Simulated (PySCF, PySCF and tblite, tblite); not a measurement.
**C₉H₁₀: conformers and averaged spectra**

Aim: find the conformers of C₉H₁₀ (`C=C(C)c1ccccc1`), weigh them, and average their properties.

Programs: PySCF 2.14.0 with density-fitted response routines of our own, and tblite 0.8.0. All values are computed, except where a source is named. Atoms count from 0 throughout.

## 1. The starting structure

19 atoms, charge 0, multiplicity 1; geometry from: MMFF94s geometry.

Bonds of the start (Å): C0–C1 1.36, C0–H10 1.07, C0–H9 1.09, C1–C2 1.50, C1–C3 1.48, C2–H11 1.10, C2–H12 1.10, C2–H13 1.09, C3–C4 1.40, C3–C8 1.41, C4–C5 1.40, C4–H14 1.09, C5–C6 1.39, C5–H15 1.09, C6–C7 1.39, C6–H16 1.09, C7–C8 1.40, C7–H17 1.10, C8–H18 1.08.

## 2. GFN2-xTB relaxation, conformer 1

What the job is given:

```
{"job": {"xc": "GFN2-xTB", "basis": "xTB", "kind": "relax"}, "charge": 0, "multiplicity": 1}
C      1.970000    -1.381100     0.779300
C      1.453000    -0.268300     0.195700
C      2.357500     0.828000    -0.288600
C     -0.004700    -0.090300     0.045600
C     -0.620000     1.120600     0.376900
C     -2.002600     1.291600     0.208900
C     -2.779400     0.248700    -0.273400
C     -2.178900    -0.966100    -0.589800
C     -0.801900    -1.143400    -0.433600
H      1.323100    -2.172200     1.169700
H      3.029000    -1.514500     0.898800
H      2.081900     1.104000    -1.317500
H      2.262300     1.721600     0.352000
H      3.405800     0.528900    -0.300900
H     -0.038200     1.961200     0.760100
H     -2.461300     2.243800     0.479300
H     -3.850500     0.381400    -0.389700
H     -2.792100    -1.794100    -0.975400
H     -0.362900    -2.090500    -0.704800
```

Command:

```bash
$ OMP_NUM_THREADS=1 python ens_run.py task.json out
```

One launch serves the whole session.

The log of the run:

```text
step      E/eV     max force
  0    -661.90639    1.776
  1    -661.94685    1.249
  2    -661.96853    0.267
  3    -661.97720    0.281
  4    -661.98301    0.253
  5    -661.98446    0.108
  6    -661.98576    0.119
  7    -661.98727    0.183
  8    -661.98845    0.117
  9    -661.98904    0.054
 10    -661.98939    0.057
 11    -661.98971    0.080
 12    -661.98995    0.054
 13    -661.99007    0.026
 14    -661.99007    0.026
 15    -661.99012    0.022
 16    -661.99029    0.030
 17    -661.99035    0.025
 18    -661.99047    0.023
 19    -661.99057    0.037
 20    -661.99068    0.032
 21    -661.99077    0.018
 22    -661.99082    0.020
 23    -661.99087    0.021
 24    -661.99091    0.021
 25    -661.99095    0.021
 26    -661.99098    0.014
 27    -661.99102    0.015
 28    -661.99105    0.016
 29    -661.99107    0.013
 30    -661.99109    0.009
 31    -661.99111    0.010
 32    -661.99114    0.016
 33    -661.99118    0.022
 34    -661.99124    0.023
 35    -661.99131    0.027
 36    -661.99140    0.028
 37    -661.99152    0.044
 38    -661.99169    0.058
 39    -661.99192    0.061
 40    -661.99220    0.047
 41    -661.99249    0.051
 42    -661.99275    0.052
 43    -661.99297    0.039
 44    -661.99311    0.025
 45    -661.99320    0.017
 46    -661.99326    0.020
 47    -661.99332    0.021
 48    -661.99338    0.018
 49    -661.99344    0.021
 50    -661.99351    0.024
 51    -661.99359    0.024
 52    -661.99369    0.026
 53    -661.99381    0.030
 54    -661.99394    0.030
 55    -661.99404    0.022
 56    -661.99413    0.024
 57    -661.99420    0.020
 58    -661.99427    0.018
 59    -661.99432    0.016
 60    -661.99435    0.012
 61    -661.99437    0.010
 62    -661.99439    0.010
 63    -661.99441    0.010
 64    -661.99443    0.009
 65    -661.99445    0.011
 66    -661.99448    0.012
 67    -661.99450    0.011
 68    -661.99452    0.009
 69    -661.99453    0.008
 70    -661.99455    0.009
 71    -661.99456    0.009
 72    -661.99457    0.010
 73    -661.99458    0.012
 74    -661.99459    0.012
 75    -661.99461    0.011
 76    -661.99463    0.011
 77    -661.99465    0.011
 78    -661.99467    0.010
 79    -661.99469    0.010
 80    -661.99470    0.011
 81    -661.99472    0.010
 82    -661.99473    0.009
 83    -661.99475    0.009
 84    -661.99476    0.010
 85    -661.99478    0.011
 86    -661.99481    0.013
 87    -661.99483    0.009
 88    -661.99484    0.009
 89    -661.99485    0.007
 90    -661.99486    0.005
 91    -661.99486    0.005
 92    -661.99487    0.004
```

The energy fell by 0.088 eV, and the atoms moved 0.13 Å (root mean square).

## 3. DFT optimisation, start 1: PBE0-D3(BJ)/def2-SVP

What the job is given:

```
{"job": {"kind": "geom", "xc": "PBE0", "basis": "def2-SVP", "d3": "d3bj", "grid": 1, "maxiter": 40}, "charge": 0, "multiplicity": 1}
C      1.953829    -1.411322     0.678673
C      1.447331    -0.282031     0.195064
C      2.329441     0.867057    -0.199863
C     -0.005001    -0.095149     0.035297
C     -0.603590     1.141185     0.270196
C     -1.968989     1.305055     0.127280
C     -2.763279     0.241258    -0.264855
C     -2.180119    -0.990008    -0.513089
C     -0.816247    -1.156062    -0.364868
H      1.330848    -2.228063     1.000149
H      3.015840    -1.550406     0.792673
H      2.000955     1.293168    -1.146184
H      2.293398     1.652815     0.554498
H      3.361474     0.539263    -0.295937
H     -0.001817     1.979793     0.586692
H     -2.415858     2.269536     0.322029
H     -3.829500     0.371412    -0.378721
H     -2.791475    -1.823717    -0.827542
H     -0.367046    -2.114533    -0.578954
```

The log of the run:

```text
step      E/eV     max force
  0     -9477.90228   0.6256
  1     -9477.96667   0.1079
  2     -9477.96844   0.1923
  3     -9477.97020   0.1161
  4     -9477.96921   0.1411
  5     -9477.97096   0.0442
  6     -9477.97116   0.0379
  7     -9477.97128   0.0156
```

It took 98 s on 1 thread of Arm Neoverse V2, shared host; peak memory 0.72 GiB.

The energy fell by 0.069 eV, and the atoms moved 0.13 Å (root mean square).

## 4. Shieldings, conformer 1: WP04/pcSseg-1 in chloroform

What the job is given:

```
{"job": {"xc": "WP04", "basis": "pcSseg-1", "solvent": "chloroform", "kind": "nmr", "pop": true}, "charge": 0, "multiplicity": 1}
C      1.986291    -1.463563     0.554153
C      1.460050    -0.288138     0.174108
C      2.341116     0.898698    -0.095960
C     -0.004732    -0.104465     0.021282
C     -0.595940     1.158491     0.181888
C     -1.972952     1.331027     0.057585
C     -2.792643     0.246189    -0.245109
C     -2.219633    -1.012942    -0.427281
C     -0.845467    -1.183526    -0.299686
H      1.362156    -2.324445     0.805287
H      3.068019    -1.591601     0.645220
H      2.119109     1.346972    -1.077970
H      2.192128     1.690010     0.657665
H      3.402614     0.615932    -0.071284
H      0.026120     2.022527     0.423447
H     -2.407474     2.323921     0.198267
H     -3.871856     0.381516    -0.348928
H     -2.848932    -1.868922    -0.683870
H     -0.407781    -2.168429    -0.476275
```

The log of the run:

```text
coarse grid: 15976 points
cycle   1  E = -357.5310302823  dE =  1.050e+00  |g| = 6.640e-01  |ddm| = 4.419e+00
cycle   2  E = -357.5181646333  dE =  1.287e-02  |g| = 7.033e-01  |ddm| = 1.488e+00
cycle   3  E = -357.6534211450  dE = -1.353e-01  |g| = 4.689e-02  |ddm| = 7.375e-01
cycle   4  E = -357.6534784170  dE = -5.727e-05  |g| = 4.081e-02  |ddm| = 6.870e-02
cycle   5  E = -357.6539115821  dE = -4.332e-04  |g| = 1.027e-02  |ddm| = 4.681e-02
cycle   6  E = -357.6539384653  dE = -2.688e-05  |g| = 2.442e-03  |ddm| = 9.917e-03
cycle   7  E = -357.6539399365  dE = -1.471e-06  |g| = 3.870e-04  |ddm| = 2.279e-03
final grid: 154592 points
cycle   8  E = -357.7370918677  dE = -7.841e-05  |g| = 8.535e-03  |ddm| = 8.971e-02
cycle   9  E = -357.7370889176  dE =  2.950e-06  |g| = 9.213e-03  |ddm| = 1.974e-02
cycle  10  E = -357.7371119867  dE = -2.307e-05  |g| = 7.170e-04  |ddm| = 1.004e-02
cycle  11  E = -357.7371120597  dE = -7.303e-08  |g| = 4.749e-04  |ddm| = 9.699e-04
cycle  12  E = -357.7371121163  dE = -5.653e-08  |g| = 1.047e-04  |ddm| = 4.339e-04
cycle  13  E = -357.7371121186  dE = -2.350e-09  |g| = 4.333e-05  |ddm| = 1.200e-04
cycle  14  E = -357.7371121191  dE = -4.665e-10  |g| = 1.122e-05  |ddm| = 4.423e-05
converged SCF energy = -357.7371121191

GIAO shielding tensors (ppm)
atom      isotropic    diamagn.    paramagn.     s11        s22        s33       span
  0 C       53.531     256.059    -202.527    -44.927     66.878    138.643    183.569
  1 C       20.120     259.522    -239.402    -97.947     19.576    138.731    236.678
  2 C      148.232     248.518    -100.286    133.523    142.460    168.712     35.190
  3 C       25.651     259.227    -233.576    -66.190    -11.230    154.372    220.562
  4 C       41.773     254.710    -212.937    -61.812     25.349    161.782    223.594
  5 C       39.065     254.569    -215.504    -72.498     27.356    162.336    234.835
  6 C       39.459     254.716    -215.257    -70.823     26.052    163.148    233.971
  7 C       39.183     254.924    -215.741    -71.800     27.314    162.035    233.835
  8 C       41.035     254.325    -213.289    -63.013     28.635    157.484    220.497
  9 H       26.041      33.848      -7.807     22.690     24.809     30.624      7.935
 10 H       26.340      29.636      -3.296     24.463     24.494     30.063      5.600
 11 H       29.658      30.676      -1.018     26.301     28.557     34.115      7.814
 12 H       29.001      30.224      -1.223     24.555     28.471     33.976      9.421
 13 H       29.515      27.853       1.662     25.400     28.878     34.267      8.867
 14 H       24.344      35.331     -10.988     19.864     23.225     29.943     10.079
 15 H       24.314      30.331      -6.017     20.983     24.562     27.396      6.413
 16 H       24.370      29.040      -4.670     21.245     24.789     27.075      5.830
 17 H       24.327      30.118      -5.791     20.976     24.656     27.347      6.371
 18 H       24.080      35.299     -11.219     19.979     23.335     28.926      8.946
```

Run time: 27 s. Hardware: 1 thread of Arm Neoverse V2, shared host; peak memory 1.1 GiB.

In short: HOMO -7.69 eV, LUMO -2.92 eV; dipole 0.40 D.

## 5. Single-point energy, conformer 1: PBE0/def2-SVPD in chloroform

Changed since step 4:

```diff
@@ -1,2 +1,2 @@
-{"job": {"xc": "WP04", "basis": "pcSseg-1", "solvent": "chloroform", "kind": "nmr", "pop": true}, "charge": 0, "multiplicity": 1}
+{"job": {"xc": "PBE0", "basis": "def2-SVPD", "solvent": "chloroform", "kind": "sp"}, "charge": 0, "multiplicity": 1}
 C      1.986291    -1.463563     0.554153
```

The log of the run:

```text
coarse grid: 15976 points
cycle   1  E = -348.2123630997  dE =  1.187e+00  |g| = 3.768e-01  |ddm| = 2.129e+01
cycle   2  E = -348.2185948760  dE = -6.232e-03  |g| = 3.626e-01  |ddm| = 6.142e+00
cycle   3  E = -348.2541774091  dE = -3.558e-02  |g| = 3.828e-02  |ddm| = 2.189e+00
cycle   4  E = -348.2541691901  dE =  8.219e-06  |g| = 3.786e-02  |ddm| = 2.464e-01
cycle   5  E = -348.2545606659  dE = -3.915e-04  |g| = 3.808e-03  |ddm| = 1.576e-01
cycle   6  E = -348.2545641435  dE = -3.478e-06  |g| = 9.869e-04  |ddm| = 2.471e-02
final grid: 154592 points
cycle   7  E = -348.3085521337  dE = -5.507e-05  |g| = 7.710e-03  |ddm| = 4.505e-01
cycle   8  E = -348.3085522444  dE = -1.107e-07  |g| = 7.795e-03  |ddm| = 1.358e-01
cycle   9  E = -348.3085690573  dE = -1.681e-05  |g| = 9.084e-04  |ddm| = 5.514e-02
cycle  10  E = -348.3085692511  dE = -1.939e-07  |g| = 3.454e-04  |ddm| = 4.105e-03
cycle  11  E = -348.3085692825  dE = -3.136e-08  |g| = 6.407e-05  |ddm| = 1.772e-03
cycle  12  E = -348.3085692833  dE = -8.507e-10  |g| = 2.882e-05  |ddm| = 4.660e-04
converged SCF energy = -348.3085692833
```

Run time: 18 s. Hardware: 1 thread of Arm Neoverse V2, shared host; peak memory 1 GiB.

In short: HOMO -6.60 eV, LUMO -0.95 eV; dipole 0.43 D.

## 6. Couplings, conformer 1: B3LYP/pcSseg-1+pcJ-1

Changed since step 5:

```diff
@@ -1,2 +1,2 @@
-{"job": {"xc": "PBE0", "basis": "def2-SVPD", "solvent": "chloroform", "kind": "sp"}, "charge": 0, "multiplicity": 1}
+{"job": {"xc": "B3LYP", "basis": {"default": "pcSseg-1", "H": "pcJ-1"}, "nuclei": ["H", "F", "P", "Si", "B"], "kind": "j"}, "charge": 0, "multiplicity": 1}
 C      1.986291    -1.463563     0.554153
```

The log of the run:

```text
coarse grid: 15976 points
cycle   1  E = -348.8054498939  dE =  1.179e+00  |g| = 4.730e-01  |ddm| = 3.999e+00
cycle   2  E = -348.7982931990  dE =  7.157e-03  |g| = 5.114e-01  |ddm| = 9.708e-01
cycle   3  E = -348.8688539193  dE = -7.056e-02  |g| = 3.372e-02  |ddm| = 5.133e-01
cycle   4  E = -348.8687346172  dE =  1.193e-04  |g| = 3.840e-02  |ddm| = 6.138e-02
cycle   5  E = -348.8691202485  dE = -3.856e-04  |g| = 7.140e-03  |ddm| = 4.210e-02
cycle   6  E = -348.8691327970  dE = -1.255e-05  |g| = 1.667e-03  |ddm| = 8.238e-03
cycle   7  E = -348.8691334909  dE = -6.939e-07  |g| = 3.482e-04  |ddm| = 1.587e-03
final grid: 154592 points
cycle   8  E = -348.9436649653  dE = -5.489e-05  |g| = 6.497e-03  |ddm| = 5.117e-02
cycle   9  E = -348.9436621523  dE =  2.813e-06  |g| = 7.262e-03  |ddm| = 1.314e-02
cycle  10  E = -348.9436762405  dE = -1.409e-05  |g| = 8.807e-04  |ddm| = 7.333e-03
cycle  11  E = -348.9436764093  dE = -1.688e-07  |g| = 3.514e-04  |ddm| = 1.030e-03
cycle  12  E = -348.9436764403  dE = -3.096e-08  |g| = 7.467e-05  |ddm| = 3.230e-04
cycle  13  E = -348.9436764411  dE = -8.660e-10  |g| = 4.574e-05  |ddm| = 1.077e-04
cycle  14  E = -348.9436764417  dE = -5.999e-10  |g| = 6.207e-06  |ddm| = 5.111e-05
converged SCF energy = -348.9436764417

Indirect spin-spin couplings (Hz)
  i      j    bonds     total        FC       PSO       DSO        SD
  9 H   10 H    2      1.539     1.594     3.137    -3.193         -
  9 H   11 H    4     -1.661    -1.358     1.393    -1.696         -
  9 H   12 H    4     -3.193    -2.895     1.286    -1.584         -
  9 H   13 H    4      0.220     0.554     1.265    -1.599         -
  9 H   14 H    5      0.180     0.365     0.889    -1.074         -
  9 H   15 H    6     -0.316    -0.142     0.733    -0.906         -
  9 H   16 H    7      0.151     0.291     0.587    -0.728         -
  9 H   18 H    5      0.205    -0.273    -2.330     2.808         -
 10 H   11 H    4     -2.279    -2.029     0.993    -1.243         -
 10 H   12 H    4     -3.514    -3.301     0.740    -0.954         -
 10 H   13 H    4     -0.320    -0.524    -1.478     1.682         -
 10 H   14 H    5      0.311     0.456     0.775    -0.921         -
 10 H   15 H    6     -0.170    -0.004     0.763    -0.929         -
 10 H   17 H    6     -0.248    -0.101     0.722    -0.868         -
 11 H   12 H    2    -19.078   -19.072     2.203    -2.209         -
 11 H   13 H    2    -13.202   -13.073     2.324    -2.453         -
 11 H   14 H    5      0.470     0.264    -1.026     1.232         -
 11 H   17 H    6     -0.283    -0.144     0.609    -0.748         -
 11 H   18 H    5      0.204     0.323     0.502    -0.622         -
 12 H   13 H    2    -15.492   -15.409     2.254    -2.337         -
 12 H   14 H    5      0.360    -0.116    -2.370     2.847         -
 12 H   16 H    7      0.151     0.292     0.625    -0.766         -
 12 H   17 H    6     -0.316    -0.151     0.778    -0.943         -
 14 H   15 H    3      8.815     9.013    -0.023    -0.175         -
 14 H   16 H    4      0.711     1.016     1.434    -1.740         -
 14 H   17 H    5      0.359     0.678     1.453    -1.772         -
 14 H   18 H    4      1.641     1.965     1.521    -1.845         -
 15 H   16 H    3      8.241     8.478     0.195    -0.432         -
 15 H   17 H    4      0.929     1.253     1.503    -1.826         -
 15 H   18 H    5      0.375     0.691     1.462    -1.778         -
 16 H   17 H    3      8.186     8.417     0.199    -0.430         -
 16 H   18 H    4      0.740     1.045     1.445    -1.750         -
 17 H   18 H    3      8.909     9.113     0.015    -0.218         -
```

Run time: 44 s. Hardware: 1 thread of Arm Neoverse V2, shared host; peak memory 1.2 GiB.

Key values: HOMO -6.34 eV, LUMO -1.04 eV; dipole 0.33 D.

## 7. Boltzmann average: properties at WP04/pcSseg-1 in chloroform

What the job is given:

```
{"job": {"study": "conf", "smiles": "C=C(C)c1ccccc1", "search": {"seed": 373, "n_embed": 90, "ff_keep": 14, "window": 3.0, "nmax": 8, "temps": [200, 250, 298.15, 350, 400], "t_ref": 298.15, "order": 0.0005, "geom": true}, "level": {"nmr": {"xc": "WP04", "basis": "pcSseg-1", "solvent": "chloroform"}, "sp": {"xc": "PBE0", "basis": "def2-SVPD", "solvent": "chloroform"}, "j": {"xc": "B3LYP", "basis": {"default": "pcSseg-1", "H": "pcJ-1"}, "nuclei": ["H", "F", "P", "Si", "B"], "top": 4}}, "kind": "conf"}, "charge": 0, "multiplicity": 1}
C      1.986291    -1.463563     0.554153
C      1.460050    -0.288138     0.174108
C      2.341116     0.898698    -0.095960
C     -0.004732    -0.104465     0.021282
C     -0.595940     1.158491     0.181888
C     -1.972952     1.331027     0.057585
C     -2.792643     0.246189    -0.245109
C     -2.219633    -1.012942    -0.427281
C     -0.845467    -1.183526    -0.299686
H      1.362156    -2.324445     0.805287
H      3.068019    -1.591601     0.645220
H      2.119109     1.346972    -1.077970
H      2.192128     1.690010     0.657665
H      3.402614     0.615932    -0.071284
H      0.026120     2.022527     0.423447
H     -2.407474     2.323921     0.198267
H     -3.871856     0.381516    -0.348928
H     -2.848932    -1.868922    -0.683870
H     -0.407781    -2.168429    -0.476275
```

The log of the run:

```text
conformer  sym    E(xTB)   E(DFT)   G(298.15 K)  weight  dipole/D
    1     C1      0.000    0.000    0.000   1.0000    0.433

mean shielding (ppm) by class
class atoms           200 K      250 K   298.15 K      350 K      400 K
  0 C  0             53.531     53.531     53.531     53.531     53.531
  1 C  1              20.12      20.12      20.12      20.12      20.12
  2 C  2            148.232    148.232    148.232    148.232    148.232
  3 C  3             25.651     25.651     25.651     25.651     25.651
  4 C  4,8           41.404     41.404     41.404     41.404     41.404
  5 C  5,7           39.124     39.124     39.124     39.124     39.124
  6 C  6             39.459     39.459     39.459     39.459     39.459
  7 H  9             26.041     26.041     26.041     26.041     26.041
  8 H  10             26.34      26.34      26.34      26.34      26.34
  9 H  11,12,13      29.391     29.391     29.391     29.391     29.391
 10 H  14,18         24.212     24.212     24.212     24.212     24.212
 11 H  15,17          24.32      24.32      24.32      24.32      24.32
 12 H  16             24.37      24.37      24.37      24.37      24.37
```


The search (ETKDG and KDG, MMFF94s, GFN2-xTB) embedded 90 structures, kept 1 distinct ones after the force field and 1 after xTB; 1 was carried on (window 3.0 kcal/mol at the search's own energies). Energies: PBE0/def2-SVPD in chloroform with D3(BJ).

The conformers at 298 K:

```
no.  group  mirror pair  ΔE xTB  ΔE DFT    ΔG  weight (%)  μ (D)  C2–C1–C3–C4 (°)     A, B, C (GHz)
  1     C1          yes    0.00    0.00  0.00       100.0   0.43              -26  3.58, 1.20, 0.93
```

Energies in kcal/mol. ΔG holds xTB vibrations and rotation, symmetry numbers and mirror pairs.

Shifts against references run at the same level (13C TMS 173.1, 1H TMS 31.55 ppm of shielding), by class of atoms, at 298 K:

```
        atoms                           environment  average
           C1       fully substituted alkene carbon    153.0
           C3           substituted aromatic carbon    147.5
       C5, C7                           aromatic CH    134.0
           C6                           aromatic CH    133.7
       C4, C8                           aromatic CH    131.7
           C0                  terminal =CH2 carbon    119.6
           C2                 allylic methyl carbon     24.9
     H14, H18            hydrogen on an aromatic CH     7.34
     H15, H17            hydrogen on an aromatic CH     7.23
          H16            hydrogen on an aromatic CH     7.18
           H9    hydrogen on a terminal =CH2 carbon     5.51
          H10    hydrogen on a terminal =CH2 carbon     5.21
H11, H12, H13  hydrogen on an allylic methyl carbon     2.16
```

Couplings (Hz, B3LYP/pcSseg-1+pcJ-1; one pair named for each class, the eight largest averages at most for each number of bonds), from conformers that hold 100 % of the weight:

```
   pair  bonds  average
H11–H12      2    -15.9
 H9–H10      2      1.5
H14–H15      3      8.9
H15–H16      3      8.2
H10–H11      4     -2.0
H14–H18      4      1.6
 H9–H11      4     -1.5
H15–H17      4      0.9
H14–H16      4      0.7
```

Effective distances for nuclear Overhauser effects, ⟨r⁻⁶⟩^(−1/6) as a mean over all pairs of two classes, so longer than the nearest pair where a class holds remote atoms (Å): H9···H10 1.86; H9···H14 2.45; H15···H16 2.49; H10···H11 2.73; H14···H15 2.76; H11···H14 2.81; H9···H11 3.95.

(Part 1 of 2 ends here.)
